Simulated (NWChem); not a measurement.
# ethylene glycol (C2H6O2); SMILES OCCO

```xyz
10

O     -0.5854    -1.2983    -0.1735
C      0.6018    -0.6786     0.2661
C      0.5721     0.7317    -0.2799
O     -0.5727     1.4075     0.1481
H     -0.7204    -2.1096     0.3237
H      0.6459    -0.6349     1.3716
H      1.5061    -1.2094    -0.0924
H      1.4554     1.2877     0.0732
H      0.6346     0.6835    -1.3872
H     -1.3008     0.7902    -0.0032
```
Atoms are numbered in this order, from 1.

Program: NWChem. Geometry: optimised at PBE0/def2-SVP. B3LYP is NWChem's, with the RPA form of VWN correlation.

For level B3LYP/def2-SVP:

- highest occupied level (eV) = -7.12
- orbital gap (eV) = 8.20

Question: Estimate the same quantities for level PBE0/def2-SVP.

Answer: highest occupied level (eV): -7.42
orbital gap (eV): 8.91
